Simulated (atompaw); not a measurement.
# Pseudopotential generation for V: PAW (atompaw), PBEsol

Task: generate the file, and judge it by its logarithmic derivatives, its ghosts and its cutoff.

The numbers are computed with atompaw 4.2.0.5 (PBEsol, scalar-relativistic, spin-unpolarised reference atom).

### Step 1. The atom and the settings

The settings as typed:

```
element                 : vanadium (V, Z = 23)
type                    : PAW
frozen core             : [Ne]
valence charge          : 13
reference configuration : 3s2 3p6 3d3 4s2 4p0
partial waves           : 3s (bound): rc 1.50 bohr; 4s (bound): rc 1.40 bohr; 3p (bound): rc 1.10 bohr; 4p (bound, empty): rc 2.10 bohr; 3d (bound): rc 2.10 bohr; 3d channel at 0.5 Ry: rc 2.10 bohr
local potential         : bessel scheme, radius 1.55 bohr
core correction         : smooth core density matched at 1.80 bohr
augmentation charge     : gaussian compensation charge, radius 1.60 bohr; PAW radius 2.10 bohr; waves and projectors: custom polynom2 7 10 vanderbiltortho
```

The nodes and maxima of the atom's own shells, from an earlier all-electron run, set the scale for the radii.

All-electron outer shells of the reference configuration (PBEsol, scalar-relativistic, ld1.x):

```csv
shell,level (eV),outermost node (bohr),outermost maximum (bohr)
2s,-601.89,0.09,0.26
2p,-502.79,–,0.21
3s,-70.03,0.38,0.82
3p,-43.95,0.35,0.84
3d,-5.18,–,0.90
4s,-4.72,1.17,2.76
4p,-1.43,1.30,3.63
```

### Step 2. The generation run

The input, V.input:

```
V 23
GGA-PBESOL scalarrelativistic loggrid 1500 logderivrange -7 5 301
4 4 3 0 0 0
4 1 0
3 2 3
0 0 0
c
c
v
v
c
v
v
v
2
2.10 1.60 1.55 1.80
n
n
y
0.5
n
custom polynom2 7 10 vanderbiltortho gaussian
bessel
1.50
1.40
1.10
2.10
2.10
2.10
PWSCFOUT
UPFDX 0.0125d0 UPFXMIN -7.d0 UPFZMESH 23.d0
END
```

Started as:

```console
$ atompaw < V.input > V.log
```

Output in the file V (summary file):

```text
 Completed calculations for V (AE)

 Exchange-correlation type: GGA, Perdew-Burke-Ernzerhof modified (PBEsol)

 Radial integration grid is logarithmic 
 r0 =   3.5730895E-04 h =   8.2181060E-03   n =      1500 rmax =   8.0000000E+01

 Scalar relativistic calculation

 AEatom converged in  35 iterations
   nz     =  23.00
   delta  =       2.433955343484E-17

 All Electron Orbital energies:         
  n  l      occupancy      energy
  1  0      2.0000000E+00 -3.9383379E+02
  2  0      2.0000000E+00 -4.4238037E+01
  3  0      2.0000000E+00 -5.1474524E+00
  4  0      2.0000000E+00 -3.4662216E-01
  2  1      6.0000000E+00 -3.6954370E+01
  3  1      6.0000000E+00 -3.2300390E+00
  4  1      0.0000000E+00 -1.0476633E-01
  3  2      3.0000000E+00 -3.8101352E-01

 Total energy
   Total                    :    -1895.97038659044074

 ---
 Completed calculations for V (SC)

 Exchange-correlation type: GGA, Perdew-Burke-Ernzerhof modified (PBEsol)

 Radial integration grid is logarithmic 
 r0 =   3.5730895E-04 h =   8.2181060E-03   n =      1500 rmax =   8.0000000E+01

 Scalar relativistic calculation

 SCatom converged in   1 iterations
   nz     =  23.00
   delta  =       6.449565296340E-18

 Valence Electron Orbital energies:         
  n  l      occupancy      energy
   3  0      2.0000000E+00 -5.1474524E+00
   4  0      2.0000000E+00 -3.4662216E-01
   3  1      6.0000000E+00 -3.2300390E+00
   4  1      0.0000000E+00 -1.0476633E-01
   3  2      3.0000000E+00 -3.8101352E-01

 Total energy
   Total                    :    -1895.97038659052942
   Valence                  :     -211.34083375936436

 PAW parameters: 
       lmax =            2
         rc =    2.1158558957481937     
        irc =         1058
   rc_shape =    1.5999771827170324     
    rc_vloc =    1.5610044248963681     
    rc_core =    1.8099276233867354     
   Vloc: truncated form - Vps(r)=A.sin(qr)/r for r<rc
   Projector type: improved polynomial pseudization + Vanderbilt ortho.
   Gaussian compensation charge shape with gausstol =   1.0000E-04

 Number of basis functions     6
 No.   n  nodes  l      Energy         Cp coeff         Occ
  1    3    2    0   -0.5147452E+01  0.3201580E+01  0.2000000E+01
  2    4    3    0   -0.3466222E+00  0.1461854E+03  0.2000000E+01
  3    3    1    1   -0.3230039E+01 -0.2021218E+00  0.6000000E+01
  4    4    2    1   -0.1047663E+00  0.3214236E+02  0.0000000E+00
  5    3    0    2   -0.3810135E+00 -0.1712906E+03  0.3000000E+01
  6  999    1    2    0.5000000E+00 -0.2375230E+02  0.0000000E+00

 Eigenvalues of overlap operator (in the basis of projectors):
    1        7.92456826E-01
    2        8.14403521E-01
    3        1.32778745E+00
    4        1.22673408E+02
    5        2.12955016E+02
    6        1.16569213E+03

 Orbital leakage outside PAW augmentation regions
   orb  is_core?  %out_of_sphere
   1 0    T           0.00
   2 0    T           0.00
   3 0    F           0.67
   4 0    F          85.46
   2 1    T           0.00
   3 1    F           1.80
   4 1    F          95.23
   3 2    F          17.65

 Summary of PAW energies
   Total valence energy     :   -211.33985817910136
   Smooth energy            :    104.98052268418016
   One center               :   -316.32038086328151
   Smooth kinetic           :     37.12900142106467
   Vloc energy              :     31.09686250423868
   Smooth exch-corr         :    -12.03118779227940
   One-center xc            :    -76.10279180571348
```

Wall time 13 s (1 thread, shared host).

Partial waves on a coarse radial grid (AE all-electron, PS pseudo):

| r (bohr) | 4p AE | 4p PS | 4s AE | 4s PS |
| --- | --- | --- | --- | --- |
| 0.081 | 0.0701 | -0.0010 | -0.0136 | -0.0595 |
| 0.162 | 0.1074 | -0.0038 | 0.1375 | -0.1160 |
| 0.242 | 0.0780 | -0.0081 | 0.1485 | -0.1661 |
| 0.323 | 0.0147 | -0.0136 | 0.0645 | -0.2086 |
| 0.404 | -0.0540 | -0.0198 | -0.0486 | -0.2411 |
| 0.485 | -0.1123 | -0.0258 | -0.1498 | -0.2620 |
| 0.565 | -0.1536 | -0.0311 | -0.2205 | -0.2705 |
| 0.646 | -0.1777 | -0.0349 | -0.2583 | -0.2664 |
| 0.727 | -0.1855 | -0.0366 | -0.2647 | -0.2499 |
| 0.808 | -0.1796 | -0.0355 | -0.2456 | -0.2218 |
| 0.888 | -0.1633 | -0.0312 | -0.2079 | -0.1839 |
| 0.969 | -0.1390 | -0.0234 | -0.1566 | -0.1371 |
| 1.050 | -0.1092 | -0.0120 | -0.0970 | -0.0838 |
| 1.131 | -0.0757 | 0.0030 | -0.0332 | -0.0261 |
| 1.212 | -0.0401 | 0.0214 | 0.0319 | 0.0346 |
| 1.292 | -0.0039 | 0.0423 | 0.0953 | 0.0958 |
| 1.373 | 0.0327 | 0.0660 | 0.1571 | 0.1571 |
| 1.454 | 0.0688 | 0.0916 | 0.2153 | 0.2153 |
| 1.535 | 0.1039 | 0.1185 | 0.2694 | 0.2694 |
| 1.615 | 0.1373 | 0.1460 | 0.3184 | 0.3184 |
| 1.696 | 0.1697 | 0.1742 | 0.3635 | 0.3635 |
| 1.777 | 0.2003 | 0.2023 | 0.4039 | 0.4039 |
| 1.858 | 0.2292 | 0.2299 | 0.4398 | 0.4398 |
| 1.938 | 0.2560 | 0.2562 | 0.4710 | 0.4710 |
| 2.019 | 0.2814 | 0.2814 | 0.4984 | 0.4984 |
| 2.100 | 0.3051 | 0.3051 | 0.5220 | 0.5220 |

### Step 3. Does it scatter like the atom?

Taken from the files of the generation run. The phase is arctan(r·u′/u) with u = r·R, unwrapped, with energies in Ry. A pole is an energy at which the radial function vanishes at the test radius. The pseudo phase is shifted by a multiple of π to meet the all-electron one at the reference energy. Levels narrower than the energy grid can be missing from the poles. The last column is the largest difference on the grid between −1 and +1 Ry.

| channel | radius (bohr) | reference (Ry) | poles AE | poles PS | window around the reference with phases within 0.05 rad (Ry) | largest difference near zero (rad) |
| --- | --- | --- | --- | --- | --- | --- |
| s | 2.12 | -0.35 | -5.04, 4.90 | -5.04, 4.91 | the whole range | 0.000 |
| p | 2.12 | -0.10 | -3.03 | -3.03 | the whole range | 0.001 |
| d | 2.12 | -0.38 | 0.15 | 0.15 | below 2.4 | 0.003 |

Phases (rad) along the scan:

| E (Ry) | d AE | d PS | s AE | s PS |
| --- | --- | --- | --- | --- |
| -7.00 | 1.393 | 1.398 | 1.357 | 1.357 |
| -6.52 | 1.386 | 1.391 | 1.339 | 1.339 |
| -6.04 | 1.379 | 1.384 | 1.308 | 1.308 |
| -5.56 | 1.370 | 1.376 | 1.209 | 1.209 |
| -5.08 | 1.361 | 1.366 | -1.514 | -1.514 |
| -4.60 | 1.350 | 1.355 | -1.734 | -1.734 |
| -4.12 | 1.337 | 1.341 | -1.780 | -1.780 |
| -3.64 | 1.320 | 1.325 | -1.811 | -1.811 |
| -3.16 | 1.300 | 1.305 | -1.841 | -1.841 |
| -2.68 | 1.273 | 1.278 | -1.874 | -1.874 |
| -2.20 | 1.235 | 1.239 | -1.914 | -1.914 |
| -1.72 | 1.172 | 1.175 | -1.968 | -1.968 |
| -1.24 | 1.042 | 1.045 | -2.045 | -2.045 |
| -0.76 | 0.559 | 0.562 | -2.164 | -2.164 |
| -0.28 | -1.156 | -1.156 | -2.371 | -2.371 |
| 0.20 | -1.595 | -1.595 | -2.766 | -2.766 |
| 0.68 | -1.740 | -1.740 | -3.404 | -3.404 |
| 1.16 | -1.842 | -1.841 | -3.951 | -3.951 |
| 1.64 | -1.950 | -1.943 | -4.249 | -4.249 |
| 2.12 | -2.105 | -2.079 | -4.411 | -4.411 |
| 2.60 | -2.384 | -2.292 | -4.509 | -4.509 |
| 3.08 | -2.956 | -2.668 | -4.575 | -4.575 |
| 3.56 | -3.712 | -3.255 | -4.623 | -4.623 |
| 4.04 | -4.154 | -3.792 | -4.660 | -4.660 |
| 4.52 | -4.366 | -4.106 | -4.691 | -4.691 |
| 5.00 | -4.483 | -4.282 | -4.718 | -4.717 |

### Step 4. Plane-wave convergence, by spherical Bessel functions

This step uses the generator's waves and projectors in a separate script. Basis: spherical Bessel functions vanishing at 20 bohr, q² up to the cutoff; potential fixed at the reference.

All-electron valence levels (Ry): 3s -5.1475, 4s -0.3466, 3p -3.2300, 4p -0.1048, 3d -0.3810. The lowest levels of each channel (Ry) by cutoff; the last column sums, over occupied levels, occupation times the distance from the level at 400 Ry. A positive value at high cutoff is not a bound level.

| cutoff (Ry) | s #1 | s #2 | p #1 | p #2 | d #1 | f #1 | Σ f·Δε (mRy) |
| --- | --- | --- | --- | --- | --- | --- | --- |
| 8 | -4.8869 | -0.3110 | -0.1472 | 0.0374 | -0.0412 | 0.1073 | 20101.6 |
| 25 | -5.1473 | -0.3466 | -3.1992 | -0.1047 | -0.3809 | 0.1073 | 178.6 |
| 50 | -5.1474 | -0.3466 | -3.2160 | -0.1047 | -0.3810 | 0.1073 | 77.6 |
| 100 | -5.1474 | -0.3466 | -3.2200 | -0.1047 | -0.3810 | 0.1073 | 53.6 |
| 180 | -5.1474 | -0.3466 | -3.2215 | -0.1047 | -0.3810 | 0.1073 | 44.1 |
| 400 | -5.1475 | -0.3466 | -3.2289 | -0.1047 | -0.3810 | 0.1073 | 0.0 |

The sum stays within 10 mRy only somewhere over 300 Ry and within 1 mRy only somewhere over 300 Ry. The sum leaves out empty levels, which can need more. Ghost test: no level below the all-electron spectrum of its channel (s, p, d, f tested).

### Step 5. Summary of results

| quantity | value |
| --- | --- |
| cutoffs for 10 and 1 mRy, occupied levels | over 300 Ry and over 300 Ry |
| bound ghosts | none found |
| largest phase difference near zero energy, channels read | 0.003 rad |
| lowest eigenvalue of the overlap (Bessel basis) | 0.542 (s) |
| share of valence orbitals outside the PAW sphere | 3s 1 %, 4s 85 %, 3p 2 %, 4p 95 %, 3d 18 % |
| UPF file | written |

What this shows: The potential is very hard: the looser tolerance needs over 300 Ry. The slowest occupied level is 3p: taken alone it needs over 300 Ry to come within 1 mRy, against 21 Ry for 3s. It is free of bound ghosts as far as tested. Near zero energy the phases of the channels with partial waves agree within 0.003 rad. All of this concerns the isolated atom, not yet a solid.
